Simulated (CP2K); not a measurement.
**PM3 run of CH9GeNSi (SMILES N[CH2][GeH2][SiH3])**

What is the vertical singlet–triplet gap of CH9GeNSi at PM3? 

The results are computed with CP2K 2026.2.

3 further runs of the same task are left out: 2 that didn't finish, 1 set aside as unsound or not needed.

**1. The structure to begin with**

The species is CH9GeNSi (13 atoms), meant as a singlet with charge 0. SMILES: `N[CH2][GeH2][SiH3]`. The shape comes from a force field and isn't a relaxed structure. This is one conformer, not always the lowest.

Bond lengths: N1–C2 1.410 Å, C2–Ge3 1.922 Å, Ge3–Si4 2.273 Å, N1–H5 1.108 Å, N1–H6 1.075 Å, C2–H7 1.111 Å, C2–H8 1.144 Å, Ge3–H9 1.600 Å, Ge3–H10 1.578 Å, Si4–H11 1.437 Å, Si4–H12 1.528 Å, Si4–H13 1.397 Å. Some angles: N1–C2–Ge3 107.5°, C2–Ge3–Si4 111.6°, N1–C2–H7 111.3°, N1–C2–H8 113.7°, Ge3–C2–H7 107.9°, Ge3–C2–H8 108.9°, C2–N1–H5 107.0°, C2–N1–H6 109.6°, C2–Ge3–H9 110.7°, C2–Ge3–H10 110.1°.

**2. Energy and forces at PM3**

The input, molecule.xyz:

```xyz
13

N     -1.408600     1.086500    -0.475600
C     -0.026200     1.195100    -0.733700
Ge     0.890500     0.116100     0.566400
Si     0.297200    -2.072300     0.403200
H     -1.931000     1.676100    -1.254900
H     -1.654000     1.638500     0.413400
H      0.228400     0.804200    -1.742000
H      0.370600     2.266700    -0.673000
H      0.620700     0.661700     2.046200
H      2.449800     0.194800     0.335400
H      0.502700    -2.580400    -0.924900
H     -1.205200    -2.144600     0.672200
H      0.885400    -2.877100     1.382200
```

The input, gas.inp:

```
&GLOBAL
 PROJECT gas
 RUN_TYPE ENERGY_FORCE
 PRINT_LEVEL MEDIUM
&END GLOBAL

&FORCE_EVAL
 METHOD QUICKSTEP
 &DFT
  # Quickstep
  &QS
   METHOD PM3
   EPS_DEFAULT 1.0E-10
   &SE
    &COULOMB
     CUTOFF [angstrom] 50
     RC_RANGE [angstrom] 0
    &END COULOMB
    &EXCHANGE
     CUTOFF [angstrom] 50
     RC_RANGE [angstrom] 0
    &END EXCHANGE
   &END SE
  &END QS
  &POISSON
   PERIODIC NONE
   POISSON_SOLVER ANALYTIC
  &END POISSON
  # SCF settings
  &SCF
   SCF_GUESS ATOMIC
   EPS_SCF 1.0E-07
   MAX_SCF 30
   &OT
    MINIMIZER CG
    PRECONDITIONER FULL_ALL
   &END OT
   &OUTER_SCF
    EPS_SCF 1.0E-07
    MAX_SCF 10
   &END OUTER_SCF
  &END SCF
  &PRINT
   &MOMENTS
    PERIODIC F
    REFERENCE COM
    MAX_MOMENT 1
   &END MOMENTS
   &MO_CUBES
    NLUMO 5
    NHOMO -1
    WRITE_CUBE F
   &END MO_CUBES
   &HIRSHFELD OFF
   &END HIRSHFELD
  &END PRINT
 &END DFT
 &SUBSYS
  &CELL
   ABC 16.4 17.1 15.8
   PERIODIC NONE
  &END CELL
  &TOPOLOGY
   COORD_FILE_NAME molecule.xyz
   COORD_FILE_FORMAT XYZ
   &CENTER_COORDINATES
   &END CENTER_COORDINATES
  &END TOPOLOGY
 &END SUBSYS
 # extra output
 &PRINT
  &FORCES ON
  &END FORCES
 &END PRINT
&END FORCE_EVAL
```

The run is started by

```
OMP_NUM_THREADS=1 cp2k.psmp -i gas.inp > gas.out 2>&1
```

Log (excerpt; [...] marks lines left out):

```text
CP2K| version string:                                       CP2K version 2026.2
[...]
 GLOBAL| Method name                                                        CP2K
[...]
 GLOBAL| Run type                                                   ENERGY_FORCE
[...]
                             - Atoms:                                         13
[...]
                             - Spherical basis functions:                     25
[...]
 Number of electrons:                                                         26
[...]
     1 OT CG       0.15E+00    0.0     0.26007472       -16.5112616996 -1.65E+01
[...]
     9 OT CG       0.40E+00    0.0     0.00000009       -21.2387848958 -4.81E-12
  *** SCF run converged in     9 steps ***
  Core-core repulsion energy [eV]:                           1453.47428504879008
  Core Hamiltonian energy [eV]:                              -842.73569960821237
  Two-electron integral energy [eV]:                        -2377.35062777672965
  Electronic energy [eV]:                                   -2031.41101349657743
  Total energy [eV]:                                         -577.93672844778723
  Atomic reference energy [eV]:                               579.53356000584199
  Heat of formation [kcal/mol]:                                36.82381344155006
[...]
 SE_DIPOLE| Moment [Debye]         -0.30333074      -0.75571774       0.14396667
 SE_DIPOLE| Derivative [a.u.]       0.00000000       0.00000000       0.00000000
 *** WARNING in qs_scf_post_se.F:140 :: Printing of MO cube files not ***
 *** implemented for Semi-Empirical method.                           ***
 ENERGY| Total FORCE_EVAL ( QS ) energy [hartree]            -21.238784895849637
 FORCES| Atomic forces [hartree/bohr]
 FORCES|   Atom     x               y               z               |f|
 FORCES|      1 -7.60249899E-02  6.48886264E-02 -2.18905452E-04   9.99518927E-02
 FORCES|      2  4.45410146E-02  2.36610963E-02 -1.20208713E-02   5.18483443E-02
 FORCES|      3  2.69404254E-02  2.61109939E-02  2.88433780E-02   4.73234717E-02
 FORCES|      4 -3.21830525E-02 -9.94854219E-03  1.06591585E-04   3.36858089E-02
 FORCES|      5  2.43770857E-02 -3.67811380E-02  4.18957624E-02   6.08469336E-02
 FORCES|      6  1.14798718E-02 -2.91186959E-02 -3.78669452E-02   4.91283162E-02
 FORCES|      7 -3.59013818E-03  4.39541313E-03  3.24740338E-03   6.53868316E-03
 FORCES|      8 -5.35240576E-03 -1.98321415E-02 -4.01299063E-03   2.09300306E-02
 FORCES|      9  3.56403517E-03 -9.80116518E-03 -2.27738871E-02   2.50482558E-02
 FORCES|     10 -1.87109011E-02 -1.37677691E-03  3.06752298E-03   1.90106032E-02
 FORCES|     11  4.79897529E-03 -3.36513201E-03 -1.17035527E-02   1.30892101E-02
 FORCES|     12  7.60328147E-03  1.50637965E-03 -1.85113304E-03   7.96905028E-03
 FORCES|     13  1.25567980E-02 -1.03389176E-02  1.32876271E-02   2.10030337E-02
[...]
```

Run time: 1.4 s. Hardware: 1 thread of Intel Xeon Platinum 8488C (Sapphire Rapids), shared host; peak memory 0.19 GiB.

**3. The triplet at the same level**

molecule.xyz is that of step 2.

gas.inp: that of step 2 with these lines changed.

```diff
@@ -7,5 +7,6 @@
 &FORCE_EVAL
- METHOD QUICKSTEP
+ METHOD QS
  &DFT
-  # Quickstep
+  MULTIPLICITY 3
+  UKS T
   &QS
@@ -28,3 +29,2 @@
   &END POISSON
-  # SCF settings
   &SCF
@@ -32,11 +32,11 @@
    EPS_SCF 1.0E-07
-   MAX_SCF 30
-   &OT
-    MINIMIZER CG
-    PRECONDITIONER FULL_ALL
-   &END OT
-   &OUTER_SCF
-    EPS_SCF 1.0E-07
-    MAX_SCF 10
-   &END OUTER_SCF
+   MAX_SCF 80
+   ADDED_MOS 2
+   &DIAGONALIZATION
+    ALGORITHM STANDARD
+   &END DIAGONALIZATION
+   &MIXING
+    METHOD DIRECT_P_MIXING
+    ALPHA 0.4
+   &END MIXING
   &END SCF
@@ -48,7 +48,11 @@
    &END MOMENTS
-   &MO_CUBES
-    NLUMO 5
-    NHOMO -1
-    WRITE_CUBE F
-   &END MO_CUBES
+   &MO ON
+    ENERGIES T
+    OCCUPATION_NUMBERS T
+    NDIGITS 6
+    &EACH
+     QS_SCF 0
+    &END EACH
+    ADD_LAST NUMERIC
+   &END MO
    &HIRSHFELD OFF
@@ -69,3 +73,2 @@
  &END SUBSYS
- # extra output
  &PRINT
```

The run is started by

```
OMP_NUM_THREADS=1 cp2k.psmp -i gas.inp > gas.out 2>&1
```

Log (excerpt; [...] marks lines left out):

```text
CP2K| version string:                                       CP2K version 2026.2
[...]
 GLOBAL| Method name                                                        CP2K
[...]
 GLOBAL| Run type                                                   ENERGY_FORCE
[...]
                             - Atoms:                                         13
[...]
                             - Spherical basis functions:                     25
[...]
 Number of electrons:                                                         14
[...]
     1 P_Mix/Diag. 0.40E+00    0.0     0.43801337       -15.2547241227 -1.53E+01
[...]
    80 DIIS/Diag.  0.58E-07    0.0     0.00000010       -21.1464232444 -1.78E-13
  *** SCF run converged in    80 steps ***
  Core-core repulsion energy [eV]:                           1453.47428504879008
  Core Hamiltonian energy [eV]:                              -835.24050403927492
  Two-electron integral energy [eV]:                        -2387.31444221036827
  Electronic energy [eV]:                                   -2028.89772514445872
  Total energy [eV]:                                         -575.42344009566898
  Atomic reference energy [eV]:                               579.53356000584199
  Heat of formation [kcal/mol]:                                94.78162429291420
[...]
 SE_DIPOLE| Moment [Debye]          5.26500247      -5.99468799       3.10618940
 SE_DIPOLE| Derivative [a.u.]       0.00000000       0.00000000       0.00000000
 ENERGY| Total FORCE_EVAL ( QS ) energy [hartree]            -21.146423244366829
[...]
```

It took 1.2 s on 1 thread of Intel Xeon Platinum 8488C (Sapphire Rapids), shared host; peak memory 0.19 GiB.

**4. Results**

Level: PM3.

| quantity | value |
| --- | --- |
| singlet: total energy | -21.23878 Eh |
| singlet: dipole moment | 0.83 D |
| singlet: heat of formation at this unrelaxed shape | 36.8 kcal/mol |
| singlet: largest force on an atom | 5.140 eV/Å |
| triplet: total energy | -21.14642 Eh |
| triplet: dipole moment | 8.56 D |
| triplet: HOMO energy (highest over α and β) | -6.55 eV |
| triplet: LUMO energy (lowest over α and β) | -3.64 eV |
| triplet: heat of formation at this unrelaxed shape | 94.8 kcal/mol |
| triplet: largest force on an atom | 6.283 eV/Å |
| vertical energy of the triplet above the singlet | 2.513 eV |

What this shows: At this shape the triplet lies 2.51 eV (58 kcal/mol) above the singlet. The largest force (singlet) is 5.14 eV/Å: the shape isn't a stationary point for this species at this level.
